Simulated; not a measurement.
# Fe3Co: one candidate structure, part 4 of 4

Where does Fe3Co go from the start given, BiF3 (D0_3) type (Fm-3m, No. 225)?

DFT r2SCAN, scalar-relativistic, plane waves, PAW. Earlier steps stand in the parts before.

**5. Variant: ecutwfc 33.1 Ry, hubbard.sites [{species: Fe, l: d, u_eff: 4.0}], hubbard.double_counting fll**

Contents of input.yaml:

```yaml
crystal:
  lattice:
    - [0.0, 2.8384333103, 2.8384333103]
    - [2.8384333103, 0.0, 2.8384333103]
    - [2.8384333103, 2.8384333103, 0.0]
  atoms:
    - { symbol: Fe, position: [0.5, 0.5, 0.5], spin: 3.04 }
    - { symbol: Fe, position: [0.25, 0.25, 0.25], spin: 3.04 }
    - { symbol: Fe, position: [0.75, 0.75, 0.75], spin: 3.04 }
    - { symbol: Co, position: [0.0, 0.0, 0.0], spin: 2.13 }
basis:
  ecutwfc: "33.1 Ry"
kpoints:
  mp_grid: { grid: [14, 14, 14] }
hamiltonian:
  xc: r2scan
  hubbard: { sites: [{ species: Fe, l: d, u_eff: 4.0 }], double_counting: fll }
scf:
  occupations: { method: gaussian, width: 0.1 }
output:
  forces: true
  eigenvalues: true
  stress: true
magnetization:
  spin_polarized: true
```

Launch:

```console
> dft run input.yaml --threads 1 --pin off --max-ram 3072MiB --backend cpu --events-out ev --progress --plain --runs-dir out
```

Standard output:

```text
Warning: basis.ecutwfc = 450.3484423711014 eV is below the records' recommended 500 eV, and the density's cutoff is lower with it unless basis.ecutrho_ratio is high enough to keep the records' density cutoff: compare with a run at a higher cutoff
Warning: RAYON_NUM_THREADS=1 ignored (pool sized by the plan → 1); use --threads N
Fe: projections on atomic orbitals take those of the free atom [Ne] 3s2 3p6 3d6 4s2, of charge +0.00 (hamiltonian.pseudopotentials.projection_atoms); the dataset's partial waves leave at most 1.1e-6 of an orbital's norm unspanned inside its sphere
Co: projections on atomic orbitals take those of the free atom [Ne] 3s2 3p6 3d7 4s2, of charge +0.00 (hamiltonian.pseudopotentials.projection_atoms); the dataset's partial waves leave at most 1.4e-6 of an orbital's norm unspanned inside its sphere
Engine: dft, x86_64-unknown-linux-gnu
Pseudopotentials: kind: paw
Pseudopotential: Fe, paw, valence charge 16, recommended cutoff 500 eV (meta_gga), Fe.paw
Pseudopotential: Co, paw, valence charge 17, recommended cutoff 500 eV (meta_gga), Co.paw
Functional definition: r2SCAN
  parameter k0 = 0.174
  parameter k1 = 0.065
  parameter a1 = 4.9479
  exchange = r2scan_x(k0 = k0, k1 = k1, a1 = a1)
  correlation = r2scan_c
Crystal: 4 atoms, lattice volume = 45.737 Å³
Basis set: ecut = 450.3484423711014 eV, 965 PW (Γ), exchange–correlation on 120×120×120 points (64 copies of the dense FFT grid, shifted against one another)
Bands: 46, of which v1, the nominal top of the filled ones, is band 33 counted from 1 (32 counted from 0)
Symmetry: 48 space group operations
Space group: Fm-3m (ITA 225), of the structure as read, at distance tolerance 3.6e-5 Å
Magnetic group: BNS 225.116 (UNI 1618), of the structure as read, at distance tolerance 3.6e-5 Å
k-points: 104 of 2744
Non-local potential: Fe, projectors of the file, l = 0: 3, l = 1: 2, l = 2: 3, l = 3: 1
Non-local potential: Co, projectors of the file, l = 0: 3, l = 1: 2, l = 2: 3, l = 3: 1
PAW form: soft (Blöchl's): semilocal exchange-correlation on the pseudo side does not see the compensation charge
PAW frozen core: Fe, regenerated for the run's functional (the file was generated under x = pbe(κ = 0.804, μ = 0.2195149727645171), c = pbe(β = 0.06672455060314922))
PAW frozen core: Co, regenerated for the run's functional (the file was generated under x = pbe(κ = 0.804, μ = 0.2195149727645171), c = pbe(β = 0.06672455060314922))
PAW one-centre angular grid: Fe, 590 points (default); XC on 160 Gauss nodes
PAW one-centre angular grid: Co, 590 points (default); XC on 160 Gauss nodes
Initial density: superposition of atomic densities (chi_scale 0.1, normalization cell)
Starting moments: Σ|m| = 11.25 μB on 4 of 4 sites
Initial wavefunctions: pseudopotential atomic-orbital guess
Functional: x = r2scan, c = r2scan; τ floored in thin density (d = 2e-4 eV/Å³)
SCF iter   1: F=—  HF=-18579.505983 eV  |F-HF|=—  |Δ(HF+E_count)|=         —  Δρ=1.06e-1 (↑2.47e-2 ↓1.06e-1)  dr2=3.90e0  dr2_τ=1.28e-1  dr2_m=1.56e0  M=10.985 μB ∫|m|=11.249 μB  β_m=0.30  ethr=3.10e-3  ⟨swp⟩=5.6  Hψ=31398  notcnv=0  defer=28
preconditioner: auto → Kerker (q_TF=auto, 2.893 Å⁻¹)  [metal: Δε(μ)=0.006 eV  Ē_g=10.229 eV  σ=0.100 eV  W_gap=0.03  n_scr=14 (ndim 8)  ℏωp=31.5 eV  f_vac=0.000  D(μ)=3.60/eV (n_scr^D=50)]
spin=Collinear: Kerker preconditioning applied to the charge; magnetization (m = ρ↑ − ρ↓) channel mixes plain (no charge-response kernel on spin).
SCF iter   2: F=—  HF=-18580.659878 eV  |F-HF|=—  |Δ(HF+E_count)|=    1.15e0  Δρ=6.76e-2 (↑3.87e-2 ↓6.76e-2)  dr2=1.76e0  dr2_τ=1.42e-2  dr2_m=6.15e-1  M=10.804 μB ∫|m|=11.301 μB  β_m=1.00  ethr=3.10e-3  ⟨swp⟩=3.1  Hψ=17337  notcnv=0  defer=822  κ⁻¹=1.0e0(r=1)
SCF iter   3: F=—  HF=-18581.189981 eV  |F-HF|=—  |Δ(HF+E_count)|=   5.30e-1  Δρ=2.59e-2 (↑1.17e-2 ↓2.59e-2)  dr2=2.07e-1  dr2_τ=1.51e-2  dr2_m=1.03e-1  M=10.567 μB ∫|m|=11.641 μB  β_m=0.30  ethr=2.70e-3  ⟨swp⟩=2.4  Hψ=15277  notcnv=0  defer=824  κ⁻¹=9.2e-3(r=2)
SCF iter   4: F=—  HF=-18581.678931 eV  |F-HF|=—  |Δ(HF+E_count)|=   4.89e-1  Δρ=1.68e-2 (↑9.62e-3 ↓1.68e-2)  dr2=7.27e-2  dr2_τ=1.12e-3  dr2_m=5.36e-2  M=10.526 μB ∫|m|=11.682 μB  β_m=0.30  ethr=3.19e-4  ⟨swp⟩=2.2  Hψ=14782  notcnv=0  defer=831  κ⁻¹=6.4e-3(r=3)
SCF iter   5: F=—  HF=-18581.969248 eV  |F-HF|=—  |Δ(HF+E_count)|=   2.90e-1  Δρ=1.19e-2 (↑8.12e-3 ↓1.19e-2)  dr2=2.25e-2  dr2_τ=6.85e-4  dr2_m=3.15e-2  M=10.481 μB ∫|m|=11.713 μB  β_m=0.30  ethr=1.12e-4  ⟨swp⟩=1.9  Hψ=14533  notcnv=0  defer=831  κ⁻¹=1.7e-4(r=4)
SCF iter   6: F=—  HF=-18582.158468 eV  |F-HF|=—  |Δ(HF+E_count)|=   1.89e-1  Δρ=9.23e-3 (↑8.00e-3 ↓9.23e-3)  dr2=4.31e-2  dr2_τ=4.55e-4  dr2_m=1.96e-2  M=10.424 μB ∫|m|=11.724 μB  β_m=1.20  ethr=3.46e-5  ⟨swp⟩=2.1  Hψ=17712  notcnv=0  defer=834
Mixer restart at iter 6: flushing history
spin-set hold released at iteration 6 (site moments contracting): the magnetisation degrees of freedom join the quasi-Newton model from the next iteration; the mixer history was flushed
SCF iter   7: F=—  HF=-18582.252145 eV  |F-HF|=—  |Δ(HF+E_count)|=   9.37e-2  Δρ=5.75e-3 (↑2.92e-3 ↓5.75e-3)  dr2=1.86e-2  dr2_τ=1.98e-4  dr2_m=2.69e-3  M=10.326 μB ∫|m|=11.788 μB  β_m=1.20  ethr=3.46e-5  ⟨swp⟩=2.0  Hψ=18354  notcnv=0  defer=832  κ⁻¹=1.0e0(r=1)
SCF iter   8: F=—  HF=-18582.309480 eV  |F-HF|=—  |Δ(HF+E_count)|=   5.73e-2  Δρ=4.66e-3 (↑2.31e-3 ↓4.66e-3)  dr2=1.62e-2  dr2_τ=1.17e-4  dr2_m=1.35e-3  M=10.299 μB ∫|m|=11.793 μB  β_m=1.20  ethr=2.87e-5  ⟨swp⟩=1.5  Hψ=10865  notcnv=0  defer=827  κ⁻¹=6.7e-2(r=2)
SCF iter   9: F=—  HF=-18582.390366 eV  |F-HF|=—  |Δ(HF+E_count)|=   8.09e-2  Δρ=2.92e-3 (↑2.14e-3 ↓2.92e-3)  dr2=8.12e-3  dr2_τ=6.86e-5  dr2_m=1.39e-4  M=10.261 μB ∫|m|=11.792 μB  β_m=1.20  ethr=2.48e-5  ⟨swp⟩=2.0  Hψ=16309  notcnv=0  defer=827  κ⁻¹=4.8e-2(r=3)
SCF iter  10: F=—  HF=-18582.426850 eV  |F-HF|=—  |Δ(HF+E_count)|=   3.65e-2  Δρ=2.25e-3 (↑1.84e-3 ↓2.25e-3)  dr2=2.83e-3  dr2_τ=2.47e-5  dr2_m=3.96e-4  M=10.210 μB ∫|m|=11.760 μB  β_m=1.20  ethr=1.25e-5  ⟨swp⟩=2.0  Hψ=17218  notcnv=0  defer=827  κ⁻¹=1.7e-2(r=4)
SCF iter  11: F=—  HF=-18582.429366 eV  |F-HF|=—  |Δ(HF+E_count)|=   2.52e-3  Δρ=1.64e-3 (↑1.38e-3 ↓1.64e-3)  dr2=1.91e-3  dr2_τ=1.37e-5  dr2_m=8.47e-5  M=10.190 μB ∫|m|=11.737 μB  β_m=1.20  ethr=4.35e-6  ⟨swp⟩=1.7  Hψ=11225  notcnv=0  defer=820  κ⁻¹=2.8e-3(r=5)
SCF iter  12: F=—  HF=-18582.438722 eV  |F-HF|=—  |Δ(HF+E_count)|=   9.36e-3  Δρ=7.73e-4 (↑7.73e-4 ↓7.60e-4)  dr2=3.68e-4  dr2_τ=4.80e-6  dr2_m=2.05e-5  M=10.162 μB ∫|m|=11.706 μB  β_m=1.20  ethr=2.94e-6  ⟨swp⟩=2.0  Hψ=15310  notcnv=0  defer=816  κ⁻¹=1.6e-3(r=6)
SCF iter  13: F=—  HF=-18582.441056 eV  |F-HF|=—  |Δ(HF+E_count)|=   2.33e-3  Δρ=3.67e-4 (↑3.40e-4 ↓3.67e-4)  dr2=8.95e-5  dr2_τ=1.94e-6  dr2_m=2.67e-6  M=10.151 μB ∫|m|=11.690 μB  β_m=1.20  ethr=5.66e-7  ⟨swp⟩=2.0  Hψ=15643  notcnv=0  defer=815  κ⁻¹=4.1e-4(r=7)
SCF iter  14: F=—  HF=-18582.441400 eV  |F-HF|=—  |Δ(HF+E_count)|=   3.45e-4  Δρ=2.67e-4 (↑2.09e-4 ↓2.67e-4)  dr2=3.72e-5  dr2_τ=6.83e-7  dr2_m=7.78e-6  M=10.137 μB ∫|m|=11.677 μB  β_m=1.20  ethr=1.38e-7  ⟨swp⟩=2.0  Hψ=15123  notcnv=0  defer=815  κ⁻¹=7.8e-5(r=8)
SCF iter  15: F=—  HF=-18582.441457 eV  |F-HF|=—  |Δ(HF+E_count)|=   5.69e-5  Δρ=1.33e-4 (↑1.13e-4 ↓1.33e-4)  dr2=1.30e-5  dr2_τ=2.55e-7  dr2_m=2.64e-7  M=10.136 μB ∫|m|=11.674 μB  β_m=1.20  ethr=5.73e-8  ⟨swp⟩=2.0  Hψ=12159  notcnv=0  defer=815  κ⁻¹=2.4e-4(r=8)
SCF iter  16: F=—  HF=-18582.441500 eV  |F-HF|=—  |Δ(HF+E_count)|=   4.30e-5  Δρ=1.21e-4 (↑6.85e-5 ↓1.21e-4)  dr2=1.31e-5  dr2_τ=5.21e-8  dr2_m=4.83e-7  M=10.133 μB ∫|m|=11.671 μB  β_m=1.20  ethr=2.00e-8  ⟨swp⟩=2.0  Hψ=15405  notcnv=0  defer=815  κ⁻¹=1.2e-4(r=8)
SCF iter  17: F=—  HF=-18582.441494 eV  |F-HF|=—  |Δ(HF+E_count)|=   6.13e-6  Δρ=7.55e-5 (↑6.53e-5 ↓7.55e-5)  dr2=6.53e-6  dr2_τ=4.48e-8  dr2_m=1.35e-7  M=10.133 μB ∫|m|=11.671 μB  β_m=1.20  ethr=2.00e-8  ⟨swp⟩=1.0  Hψ=8742  notcnv=0  defer=815  κ⁻¹=1.7e-5(r=8)
SCF iter  18: F=—  HF=-18582.441513 eV  |F-HF|=—  |Δ(HF+E_count)|=   1.86e-5  Δρ=5.58e-5 (↑2.10e-5 ↓5.58e-5)  dr2=1.64e-6  dr2_τ=1.33e-8  dr2_m=1.81e-7  M=10.132 μB ∫|m|=11.670 μB  β_m=1.20  ethr=1.00e-8  ⟨swp⟩=2.0  Hψ=15353  notcnv=0  defer=815  κ⁻¹=3.4e-5(r=8)
SCF iter  19: F=—  HF=-18582.441513 eV  |F-HF|=—  |Δ(HF+E_count)|=   2.46e-7  Δρ=3.43e-5 (↑1.31e-5 ↓3.43e-5)  dr2=5.93e-7  dr2_τ=6.57e-9  dr2_m=7.11e-8  M=10.132 μB ∫|m|=11.669 μB  β_m=1.20  ethr=2.52e-9  ⟨swp⟩=1.1  Hψ=9628  notcnv=0  defer=815  κ⁻¹=1.7e-5(r=8)
SCF iter  20: F=—  HF=-18582.441513 eV  |F-HF|=—  |Δ(HF+E_count)|=   4.50e-7  Δρ=2.36e-5 (↑6.99e-6 ↓2.36e-5)  dr2=3.24e-7  dr2_τ=1.56e-9  dr2_m=3.53e-8  M=10.132 μB ∫|m|=11.669 μB  β_m=1.20  ethr=9.12e-10  ⟨swp⟩=2.2  Hψ=12927  notcnv=0  defer=815  κ⁻¹=3.7e-5(r=8)
SCF iter  21: F=-18582.441513 eV  HF=-18582.441513 eV  |F-HF|=1.33e-8  |Δ(HF+E_count)|=   2.12e-7  Δρ=8.04e-6 (↑2.72e-6 ↓8.04e-6)  dr2=4.97e-8  dr2_τ=1.38e-10  dr2_m=5.16e-9  M=10.132 μB ∫|m|=11.670 μB  ethr=1.54e-10  ⟨swp⟩=8.1  Hψ=45275  notcnv=0
SCF 1 converged in 21 iterations: F = -18582.441513 eV  dr2 = 4.97e-8
Symmetry: 16 space group operations
k-points: 244 of 2744
Initial density: read from a saved state, or passed on in memory by an earlier SCF of this step, an earlier step, the calling program or the single point that the run made first
Starting moments: Σ|m| = 11.25 μB on 4 of 4 sites; this step starts from the density that it was given
Initial wavefunctions: those read from a saved state, or passed on in memory by an earlier step or the calling program
iter 1 solved again at ethr=7.64e-11 eV; its pass at ethr=1.54e-6 eV (dr2=4.97e-8 eV) is discarded
SCF iter   1: F=-18582.441513 eV  HF=-18582.441513 eV  |F-HF|=1.33e-8  |Δ(HF+E_count)|=         —  Δρ=8.04e-6 (↑2.72e-6 ↓8.04e-6)  dr2=4.97e-8  dr2_τ=1.38e-10  dr2_m=5.16e-9  M=10.132 μB ∫|m|=11.670 μB  ethr=7.64e-11  ⟨swp⟩=1.0  Hψ=94207  notcnv=0
preconditioner: auto → Kerker (q_TF=auto, 2.893 Å⁻¹)  [metal: Δε(μ)=0.005 eV  Ē_g=10.725 eV  σ=0.100 eV  W_gap=0.03  n_scr=14 (ndim 8)  ℏωp=31.5 eV  f_vac=0.000  D(μ)=2.13/eV (n_scr^D=14)]
spin=Collinear: Kerker preconditioning applied to the charge; magnetization (m = ρ↑ − ρ↓) channel mixes plain (no charge-response kernel on spin).
SCF iter   2: F=-18582.441509 eV  HF=-18582.441514 eV  |F-HF|=4.54e-6  |Δ(HF+E_count)|=   3.87e-7  Δρ=8.63e-5 (↑2.78e-5 ↓8.63e-5)  dr2=5.16e-6  dr2_τ=2.18e-8  dr2_m=3.66e-7  M=10.132 μB ∫|m|=11.670 μB  β_m=1.20  ethr=7.64e-11  ⟨swp⟩=4.1  Hψ=54599  notcnv=0
SCF iter   3: F=-18582.441512 eV  HF=-18582.441513 eV  |F-HF|=1.31e-6  |Δ(HF+E_count)|=   3.40e-7  Δρ=7.60e-5 (↑1.30e-5 ↓7.60e-5)  dr2=1.50e-6  dr2_τ=1.24e-8  dr2_m=7.16e-7  M=10.132 μB ∫|m|=11.670 μB  β_m=1.20  ethr=7.64e-11  ⟨swp⟩=2.7  Hψ=43364  notcnv=0  κ⁻¹=1.0e0(r=1)
SCF iter   4: F=-18582.441513 eV  HF=-18582.441513 eV  |F-HF|=5.41e-9  |Δ(HF+E_count)|=   1.62e-9  Δρ=5.43e-6 (↑3.10e-6 ↓5.43e-6)  dr2=9.37e-9  dr2_τ=3.96e-10  dr2_m=1.85e-9  M=10.132 μB ∫|m|=11.670 μB  ethr=7.64e-11  ⟨swp⟩=1.4  Hψ=61040  notcnv=0
SCF 2 converged in 4 iterations: F = -18582.441513 eV  dr2 = 9.37e-9
Symmetry: 12 space group operations
k-points: 288 of 2744
iter 1 solved again at ethr=7.64e-11 eV; its pass at ethr=1.54e-6 eV (dr2=4.97e-8 eV) is discarded
SCF iter   1: F=-18582.441513 eV  HF=-18582.441513 eV  |F-HF|=1.33e-8  |Δ(HF+E_count)|=         —  Δρ=8.04e-6 (↑2.72e-6 ↓8.04e-6)  dr2=4.97e-8  dr2_τ=1.38e-10  dr2_m=5.16e-9  M=10.132 μB ∫|m|=11.670 μB  ethr=7.64e-11  ⟨swp⟩=1.0  Hψ=111124  notcnv=0
spin=Collinear: Kerker preconditioning applied to the charge; magnetization (m = ρ↑ − ρ↓) channel mixes plain (no charge-response kernel on spin).
SCF iter   2: F=-18582.441509 eV  HF=-18582.441514 eV  |F-HF|=4.54e-6  |Δ(HF+E_count)|=   3.87e-7  Δρ=8.63e-5 (↑2.78e-5 ↓8.63e-5)  dr2=5.16e-6  dr2_τ=2.18e-8  dr2_m=3.66e-7  M=10.132 μB ∫|m|=11.670 μB  β_m=1.20  ethr=7.64e-11  ⟨swp⟩=4.1  Hψ=64258  notcnv=0
SCF iter   3: F=-18582.441512 eV  HF=-18582.441513 eV  |F-HF|=1.31e-6  |Δ(HF+E_count)|=   3.40e-7  Δρ=7.60e-5 (↑1.30e-5 ↓7.60e-5)  dr2=1.50e-6  dr2_τ=1.24e-8  dr2_m=7.16e-7  M=10.132 μB ∫|m|=11.670 μB  β_m=1.20  ethr=7.64e-11  ⟨swp⟩=2.7  Hψ=51134  notcnv=0  κ⁻¹=1.0e0(r=1)
SCF iter   4: F=-18582.441513 eV  HF=-18582.441513 eV  |F-HF|=5.41e-9  |Δ(HF+E_count)|=   1.63e-9  Δρ=5.43e-6 (↑3.10e-6 ↓5.43e-6)  dr2=9.37e-9  dr2_τ=3.96e-10  dr2_m=1.85e-9  M=10.132 μB ∫|m|=11.670 μB  ethr=7.64e-11  ⟨swp⟩=1.4  Hψ=72058  notcnv=0
SCF 3 converged in 4 iterations: F = -18582.441513 eV  dr2 = 9.37e-9
this state was not tested for a lower state beside it, because the mixer in use, unlike msr1, does not test its closes by its own steps (another_mixer; see scf.mixing.algorithm and scf.lower_state_search)
SCF converged after 21 iterations
Magnetization: 10.1322 μB (37.5661 up, 27.4339 down)
Absolute magnetization: 11.6764 μB (∫|ρ↑−ρ↓|, with the PAW one-centre terms)
Spin contamination: 0.6357 ħ² per cell (⟨S²⟩ above its minimum at these occupations)
Per-site moments (μB) at R_I (Å): [(2.821775560953856, 1.01398908338795), (3.1168695983500876, 1.0139890833879504), (3.116869598350088, 1.01398908338795), (1.7639430956418987, 1.0139890833879504)]
Free energy (F): -18582.441513 eV
Harris-Foulkes:  -18582.441513 eV  (|F-HF|=1.33e-8)
Internal energy: -18582.430885 eV  (E = F + TS)
E sigma→0 (E₀):  -18582.436199 eV
Entropy (-TS):   -0.010628 eV (-2.657 meV/atom)
Fermi energy:    18.249555 eV
--- Per-component energies (eV) ---
  E_band       = -1013.414234
  E_kinetic    = 1500.917623
  E_local      = -9148.717467  (includes V_loc(G=0)·N_el)
  E_nonlocal   = 1129.365391
  E_hartree    = 3844.781288
  E_xc         = -496.654366
  E_vxc        = -733.430253  (∫ρ·V_xc dr)
  E_hubbard    = 6.706653  (on-site DFT+U / exact-exchange correction)
  E_vhub       = -26.822951  (the Hubbard potential's part of the band-sum identity)
  E_paw        = -5663.820679  (= ΣΔE_a)
  E_vpaw       = -1475.382830  (= ΣTr[D̂ρ^β])
  E_aug_tail   = 0.001097  (compensation charges beyond the density's cutoff)
  E_vtau       = 51.097439  (kinetic-family band-sum trace: ∫τ·v_τ [+ j·A + Jᵃ·Aᵃ] dr)
  E_ewald      = -9753.846793
  E_core_change = -1.163631  (= ΣΔE_core)
  E_smearing   = -0.010628  (= −TS)
  E_closure    = 0.000000  (closes the sum)
  Σ components = -18582.441513   (vs F -18582.441513, Δ=0.00e0)
--- Forces (eV/Å), atoms counted from 1 ---
  atom   1  Fe     0.00000000    -0.00000000    -0.00000000
  atom   2  Fe     0.00000000    -0.00000000     0.00000000
  atom   3  Fe     0.00000000     0.00000000     0.00000000
  atom   4  Co    -0.00000000     0.00000000    -0.00000000
  max |Σ_I F_I| component: 9.25e-18 eV/Å
--- Stress (GPa, compression-positive) ---
        9.651219       0.000000       0.000000
       -0.000000       9.651219       0.000000
       -0.000000       0.000000       9.651219
  P = ⅓ Tr σ = 9.6512 GPa (96.512 kbar)
--- Band table (eV; the first three rows and the last of 208) ---
  k-point 0 ↑: bands = ["-81.6234", "-74.4082", "-74.3918", "-73.3124", "-43.4308", "-43.4308", "-43.4308", "-39.1124", "-39.1124", "-39.1124", "-39.0685", "-39.0685", "-39.0685", "-38.0286", "-38.0286", "-38.0286", "9.3748", "10.9264", "10.9264", "12.1037", "12.1037", "12.1037", "13.0585", "13.0585", "13.0585", "13.8367", "13.8367", "13.8367", "14.0489", "14.0489", "14.5332", "14.5332", "16.0966", "16.0966", "16.4243", "16.4243", "16.4243", "26.6250", "26.6250", "26.6250", "26.6403", "26.6403", "26.6403", "28.2057", "28.2057", "28.2057"]
  k-point 1 ↑: bands = ["-81.6235", "-74.4080", "-74.3922", "-73.3127", "-43.4308", "-43.4308", "-43.4307", "-39.1126", "-39.1120", "-39.1120", "-39.0691", "-39.0691", "-39.0681", "-38.0287", "-38.0283", "-38.0283", "9.4563", "10.9580", "10.9580", "12.0725", "12.1104", "12.1104", "13.0429", "13.0429", "13.1036", "13.7391", "13.7391", "13.8375", "14.1544", "14.1544", "14.5254", "14.5254", "16.0841", "16.0841", "16.3391", "16.4115", "16.4115", "24.9599", "25.9480", "25.9480", "27.4334", "27.4334", "27.5153", "28.0328", "28.0328", "28.1767"]
  k-point 2 ↑: bands = ["-81.6240", "-74.4073", "-74.3933", "-73.3135", "-43.4309", "-43.4309", "-43.4305", "-39.1126", "-39.1108", "-39.1108", "-39.0708", "-39.0708", "-39.0677", "-38.0289", "-38.0277", "-38.0277", "9.6959", "11.0510", "11.0510", "12.0060", "12.1317", "12.1317", "12.9959", "12.9959", "13.2199", "13.5822", "13.5822", "13.8247", "14.3203", "14.3203", "14.5137", "14.5137", "16.0462", "16.0462", "16.1115", "16.3760", "16.3760", "23.2345", "25.3980", "25.3980", "27.5079", "27.5622", "27.5622", "28.0876", "28.3717", "28.3717"]
  k-point 103 ↓: bands = ["-78.6344", "-69.5473", "-69.5460", "-68.9123", "-40.4894", "-40.4887", "-40.4882", "-34.3824", "-34.3332", "-34.3282", "-34.3009", "-34.2479", "-34.2462", "-33.6783", "-33.6676", "-33.6511", "13.8350", "14.0195", "14.1459", "14.2635", "16.9351", "17.0596", "17.1615", "17.3069", "17.7400", "17.8085", "17.8253", "17.8950", "19.5906", "19.9270", "20.4000", "20.4058", "20.5599", "21.0912", "21.1496", "21.2178", "22.4595", "22.8382", "22.8780", "22.9271", "29.3885", "29.5419", "30.8942", "31.0424", "36.8608", "37.1410"]
Occupation matrices written to <dir>
```

It took 2.3 min on 1 thread of Intel Xeon Platinum 8488C (Sapphire Rapids), shared host; peak memory 1.4 GiB.

```
    run     ending                                        energy change  pressure (GPa)  gap (eV)  abs. moment (μB)  force (eV/Å)  cycles     time
 step 4  converged                                                    0             0.0      0.00             11.00          0.00       -  2.7 min
variant  converged  +1.81 eV/atom (U changed: no physical gain or loss)             9.7      0.00             11.68          0.00      21  2.3 min
```

Changing the cutoff and Hubbard U moves the energy by +1.81 eV/atom, and the pressure goes from 0.0 to 9.7 GPa and the absolute moment goes from 11.00 to 11.68 μB. The U term adds an energy of its own, so the shift says nothing about which run is better. The log warns that the cutoff is under what these potentials recommend, so the shift holds truncation error.

**6. Ranking**

The summary covers parts 1 to 4.

Formation energies count from the elements, computed with the same settings in runs not shown here.

Rows marked E are candidates relaxed earlier by the same steps.

| candidate | start | space group at the end | atoms | volume (Å³/atom) | energy above the lowest (meV/atom) | gap on the mesh (eV) | formation energy (eV/atom) | largest moment (μB) |
| --- | --- | --- | --- | --- | --- | --- | --- | --- |
| A | BiF3 (D0_3) type (Fm-3m, No. 225) | Fm-3m | 4 | 11.43 | 0.0 | 0.00 | -0.121 | 2.87 |
| E1 | A15 type (Pm-3n, No. 223) | Pm-3n | 8 | 11.57 | 100.8 | 0.00 | -0.020 | 2.80 |

**Reading.** A (Fm-3m) is lowest, 101 meV/atom under E1. The ranking holds among these candidates alone. With -0.12 eV/atom the lowest lies under the elements, which doesn't yet make it stable against other compounds of them. The magnetic state reached may not be the lowest one.
